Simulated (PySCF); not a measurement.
# C6H9GeP: NMR shifts and electronic excitations in gas and solvents

Aim: compute the NMR shifts and electronic excitations of C6H9GeP (`[PH2][GeH2][c]1ccccc1`), and see what a dielectric continuum does where one was used.

The runs use PySCF 2.14.0, with density-fitted response routines of our own; the level of theory stands in each step. All values are computed, except where a source is named. Atoms count from 0, in the outputs and in this text.

## Step 1: The starting structure

17 atoms, charge 0, multiplicity 1; geometry from: GFN2-xTB. The atoms were then displaced at random by about 0.01 Å, so the start is not that level's minimum.

Bonds of the start (Å): P0–Ge1 2.31, Ge1–C2 1.98, C2–C3 1.37, C3–C4 1.41, C4–C5 1.39, C5–C6 1.39, C6–C7 1.39, C7–C2 1.37, P0–H8 1.41, P0–H9 1.41, Ge1–H10 1.52, Ge1–H11 1.50, C3–H12 1.05, C4–H13 1.10, C5–H14 1.08, C6–H15 1.09, C7–H16 1.08.

## Step 2: Optimising the geometry at PBE0-D3(BJ)/def2-SVP

The job: settings as JSON, then the geometry in Å.

```
{"job": {"xc": "PBE0", "basis": "def2-SVP", "d3": "d3bj", "grid": 1, "shake": 0.01, "kind": "geom"}, "charge": 0, "multiplicity": 1}
P      3.592270     0.316690    -0.086320
Ge     1.842420    -1.127430    -0.518440
C      0.034670    -0.405430    -0.155680
C     -0.539660    -0.662170     1.059270
C     -1.817020    -0.129780     1.334460
C     -2.441610     0.699430     0.415030
C     -1.809500     0.961980    -0.791730
C     -0.563710     0.423280    -1.074300
H      2.968990     1.358560    -0.809500
H      2.987570     0.784330     1.099440
H      2.029850    -2.382140     0.310390
H      1.926990    -1.561700    -1.954180
H     -0.109520    -1.293900     1.776070
H     -2.312520    -0.333150     2.295990
H     -3.409560     1.111390     0.637260
H     -2.304020     1.615750    -1.510010
H     -0.092160     0.636110    -2.017570
```

Command:

```bash
OMP_NUM_THREADS=1 python probes_run.py task.json out
```

This one command runs all jobs of the session in turn.

Standard output:

```text
step   0  E = -2651.21663063  max force = 0.048947
step   1  E = -2651.22319305  max force = 0.009408
step   2  E = -2651.22366527  max force = 0.002698
step   3  E = -2651.22350641  max force = 0.005744
step   4  E = -2651.22376963  max force = 0.000596
step   5  E = -2651.22377293  max force = 0.000328
optimisation converged
```

It took 1.8 min on 1 thread of Arm Neoverse V1, shared host; peak memory 0.79 GiB.

Step by step: (the energy doesn't fall at every step)

| step | energy from step 0 (eV) | largest force component (eV/Å) |
| --- | --- | --- |
| 0 | 0.0000 | 2.5170 |
| 1 | -0.1786 | 0.4838 |
| 2 | -0.1914 | 0.1387 |
| 3 | -0.1871 | 0.2954 |
| 4 | -0.1943 | 0.0306 |
| 5 | -0.1944 | 0.0169 |

Close pairs (by a distance rule), those that changed most:

| bond | before (Å) | after (Å) | change (Å) |
| --- | --- | --- | --- |
| C3–H12 | 1.048 | 1.094 | +0.046 |
| Ge1–H11 | 1.502 | 1.541 | +0.039 |
| Ge1–C2 | 1.980 | 1.946 | -0.034 |
| C2–C3 | 1.368 | 1.401 | +0.033 |
| C2–C7 | 1.374 | 1.401 | +0.027 |
| Ge1–H10 | 1.515 | 1.541 | +0.025 |
| P0–Ge1 | 2.310 | 2.330 | +0.020 |
| P0–H9 | 1.411 | 1.430 | +0.019 |

The end geometry stands in the next job.

| at the end point | value |
| --- | --- |
| point group (found at 0.08 Å tolerance) | C1 |
| rotational constants (GHz, main isotopes) | 2.647, 0.617, 0.600 |
| dipole moment (D) | 1.71 |

## Step 3: NMR shieldings: PBE0/pcSseg-1 in dichloromethane

The job: settings as JSON, then the geometry in Å.

```
{"job": {"kind": "nmr", "xc": "PBE0", "basis": "pcSseg-1", "solvent": "dichloromethane", "pop": true}, "charge": 0, "multiplicity": 1}
P      3.696560     0.315518    -0.299489
Ge     1.839974    -1.037974    -0.687105
C      0.161315    -0.146025    -0.270156
C     -0.462247    -0.342307     0.968953
C     -1.648888     0.320395     1.280827
C     -2.227642     1.189104     0.356862
C     -1.616303     1.393572    -0.879857
C     -0.430030     0.730690    -1.189677
H      3.134074     1.415647    -1.019472
H      3.191786     0.781059     0.954406
H      1.981077    -2.293215     0.195191
H      1.868317    -1.436619    -2.175305
H     -0.022301    -1.024603     1.701885
H     -2.125586     0.155084     2.250282
H     -3.158527     1.707033     0.600206
H     -2.068055     2.071374    -1.608481
H      0.035509     0.898232    -2.165747
```

Method: GIAO PBE0/pcSseg-1 NMR shielding, non-relativistic, IEF-PCM dichloromethane.

Standard output:

```text
coarse grid: 67160 points
cycle   1  E = -2651.4130710333  dE =  3.008e-01  |g| = 8.879e-01  |ddm| = 4.107e+00
cycle   2  E = -2651.3958335327  dE =  1.724e-02  |g| = 8.956e-01  |ddm| = 1.086e+00
cycle   3  E = -2651.4782255696  dE = -8.239e-02  |g| = 8.155e-02  |ddm| = 6.268e-01
cycle   4  E = -2651.4790976005  dE = -8.720e-04  |g| = 1.975e-02  |ddm| = 8.461e-02
cycle   5  E = -2651.4791839283  dE = -8.633e-05  |g| = 9.036e-03  |ddm| = 2.486e-02
cycle   6  E = -2651.4792061268  dE = -2.220e-05  |g| = 1.755e-03  |ddm| = 1.088e-02
cycle   7  E = -2651.4792070847  dE = -9.580e-07  |g| = 3.989e-04  |ddm| = 2.787e-03
final grid: 140560 points
cycle   8  E = -2651.4791770765  dE = -3.222e-08  |g| = 4.593e-04  |ddm| = 2.463e-03
cycle   9  E = -2651.4791770438  dE =  3.269e-08  |g| = 5.734e-04  |ddm| = 9.849e-04
cycle  10  E = -2651.4791771265  dE = -8.263e-08  |g| = 8.669e-05  |ddm| = 5.927e-04
cycle  11  E = -2651.4791771284  dE = -1.967e-09  |g| = 1.001e-05  |ddm| = 8.346e-05
cycle  12  E = -2651.4791771285  dE = -2.456e-11  |g| = 3.767e-06  |ddm| = 1.179e-05
converged SCF energy = -2651.4791771285

GIAO shielding tensors (ppm)
atom      isotropic    diamagn.    paramagn.     s11        s22        s33       span
  0 P      574.176     966.257    -392.081    539.901    574.636    607.992     68.091
  1 Ge    1476.863    2756.056   -1279.193   1406.518   1439.880   1584.190    177.673
  2 C       39.874     263.509    -223.635    -48.655    -10.872    179.149    227.804
  3 C       44.351     252.469    -208.118    -70.477     35.761    167.769    238.246
  4 C       49.947     254.019    -204.072    -61.734     35.982    175.593    237.327
  5 C       48.829     254.564    -205.734    -62.362     31.018    177.831    240.193
  6 C       49.807     254.055    -204.248    -62.403     36.040    175.783    238.185
  7 C       44.294     252.573    -208.279    -70.946     33.703    170.125    241.071
  8 H       29.250      29.544      -0.294     23.709     27.536     36.505     12.796
  9 H       29.374      29.510      -0.136     24.001     27.801     36.319     12.319
 10 H       26.589      28.809      -2.220     19.857     22.363     37.546     17.689
 11 H       26.473      28.803      -2.331     20.039     22.008     37.371     17.333
 12 H       23.449      32.946      -9.497     18.842     21.956     29.549     10.707
 13 H       23.605      30.326      -6.720     20.033     24.174     26.609      6.577
 14 H       23.582      29.274      -5.692     20.146     24.465     26.136      5.990
 15 H       23.576      29.914      -6.338     20.003     24.093     26.631      6.627
 16 H       23.443      32.704      -9.260     18.910     21.741     29.678     10.768
```

Wall time 38 s (1 thread of Arm Neoverse V1, shared host); peak memory 1.1 GiB.

The references, computed at this level on geometries of the same kind, shield at (ppm): 1H TMS 31.24, 13C TMS 185.3, 31P PH3 586.4, 73Ge GeMe4 1329. Their shielding less the atom's gives the shift. The references are single molecules in the same continuum, so shifts against H2O, NH3, PH3, H3PO4 or CFCl3 are not on the usual liquid scales and can be off by tens of ppm. Atoms listed in one row are averaged.

| atoms | environment | σ (ppm) | δ (ppm) |
| --- | --- | --- | --- |
| C2 | substituted aromatic carbon | 39.9 | 145.4 |
| C3, C7 | aromatic CH | 44.3 | 141.0 |
| C5 | aromatic CH | 48.8 | 136.5 |
| C4, C6 | aromatic CH | 49.9 | 135.4 |
| H12, H16 | hydrogen on an aromatic CH | 23.45 | 7.80 |
| H14 | hydrogen on an aromatic CH | 23.58 | 7.66 |
| H13, H15 | hydrogen on an aromatic CH | 23.59 | 7.65 |
| H10, H11 | hydrogen on a germanium bonded to C, P | 26.53 | 4.71 |
| H8, H9 | hydrogen on a phosphorus bonded to Ge | 29.31 | 1.93 |
| P0 | phosphorus bonded to Ge, 2 H | 574.2 | 12.3 |
| Ge1 | germanium bonded to C, P, 2 H | 1477 | -148 |

The run also stored atomic charges by several schemes (e):

| atoms | Mulliken | IAO | Hirshfeld | ESP fit |
| --- | --- | --- | --- | --- |
| P0 | -0.13 | -0.12 | -0.05 | -0.41 |
| Ge1 | 0.30 | 0.47 | 0.28 | 0.43 |
| C2 | -0.47 | -0.24 | -0.10 | -0.12 |
| C3, C7 | -0.05 | -0.15 | -0.05 | -0.20 |
| C4, C6 | -0.10 | -0.16 | -0.05 | -0.12 |
| C5 | -0.10 | -0.15 | -0.05 | -0.13 |

Mayer bond orders: P0–Ge1 1.02, Ge1–C2 0.83, C2–C3 1.39, C3–C4 1.44, C4–C5 1.42, C5–C6 1.42, C6–C7 1.45, C7–C2 1.38.

Ring of atoms C2, C3, C4, C5, C6, C7: NICS(0) -7.9, NICS(1) -11.3, NICS(1)zz -28.1 ppm (means of both faces).

## Step 4: NMR shieldings: PBE0/pcSseg-1 in methanol

The job, as its differences from that of step 3:

```diff
@@ -1,2 +1,2 @@
-{"job": {"kind": "nmr", "xc": "PBE0", "basis": "pcSseg-1", "solvent": "dichloromethane", "pop": true}, "charge": 0, "multiplicity": 1}
+{"job": {"kind": "nmr", "xc": "PBE0", "basis": "pcSseg-1", "solvent": "methanol", "pop": false}, "charge": 0, "multiplicity": 1}
 P      3.696560     0.315518    -0.299489
```

With the program's defaults for keys left out, this is: GIAO PBE0/pcSseg-1 NMR shielding, non-relativistic, IEF-PCM methanol.

Standard output:

```text
coarse grid: 67160 points
cycle   1  E = -2651.4142748789  dE =  2.997e-01  |g| = 8.871e-01  |ddm| = 4.107e+00
cycle   2  E = -2651.3979046748  dE =  1.637e-02  |g| = 8.928e-01  |ddm| = 1.073e+00
cycle   3  E = -2651.4791080248  dE = -8.120e-02  |g| = 8.111e-02  |ddm| = 6.199e-01
cycle   4  E = -2651.4799469021  dE = -8.389e-04  |g| = 1.978e-02  |ddm| = 8.249e-02
cycle   5  E = -2651.4800337979  dE = -8.690e-05  |g| = 8.779e-03  |ddm| = 2.435e-02
cycle   6  E = -2651.4800546799  dE = -2.088e-05  |g| = 1.741e-03  |ddm| = 1.055e-02
cycle   7  E = -2651.4800556025  dE = -9.226e-07  |g| = 4.211e-04  |ddm| = 2.715e-03
final grid: 140560 points
cycle   8  E = -2651.4800255185  dE = -3.053e-08  |g| = 4.850e-04  |ddm| = 2.470e-03
cycle   9  E = -2651.4800254825  dE =  3.597e-08  |g| = 6.036e-04  |ddm| = 1.031e-03
cycle  10  E = -2651.4800255751  dE = -9.258e-08  |g| = 8.942e-05  |ddm| = 6.171e-04
cycle  11  E = -2651.4800255772  dE = -2.065e-09  |g| = 9.896e-06  |ddm| = 8.471e-05
cycle  12  E = -2651.4800255772  dE = -2.638e-11  |g| = 3.843e-06  |ddm| = 1.145e-05
converged SCF energy = -2651.4800255772

GIAO shielding tensors (ppm)
atom      isotropic    diamagn.    paramagn.     s11        s22        s33       span
  0 P      574.917     966.360    -391.443    540.317    575.775    608.658     68.341
  1 Ge    1477.117    2756.047   -1278.931   1407.217   1440.514   1583.619    176.402
  2 C       39.902     263.492    -223.590    -48.684    -10.736    179.124    227.808
  3 C       44.241     252.418    -208.177    -70.571     35.257    168.037    238.608
  4 C       49.887     254.001    -204.114    -61.788     35.631    175.817    237.605
  5 C       48.712     254.562    -205.849    -62.505     30.579    178.062    240.566
  6 C       49.740     254.043    -204.303    -62.464     35.675    176.009    238.473
  7 C       44.172     252.518    -208.346    -71.054     33.178    170.392    241.446
  8 H       29.206      29.554      -0.349     23.634     27.486     36.497     12.863
  9 H       29.344      29.539      -0.195     23.945     27.768     36.320     12.375
 10 H       26.583      28.809      -2.226     19.850     22.354     37.545     17.695
 11 H       26.471      28.805      -2.334     20.036     22.003     37.373     17.337
 12 H       23.412      32.907      -9.496     18.792     21.932     29.510     10.718
 13 H       23.570      30.313      -6.744     19.987     24.152     26.570      6.583
 14 H       23.545      29.273      -5.727     20.101     24.441     26.095      5.993
 15 H       23.539      29.905      -6.366     19.957     24.071     26.590      6.633
 16 H       23.403      32.666      -9.263     18.856     21.716     29.636     10.780
```

Run time: 35 s. Hardware: 1 thread of Arm Neoverse V1, shared host; peak memory 1.2 GiB.

This run: δ C2 145.6, C3 141.3, C5 136.8, C4 135.7, H12 7.83, H14 7.69 ppm (means over like atoms).

(Continued in part 2 of 2.)
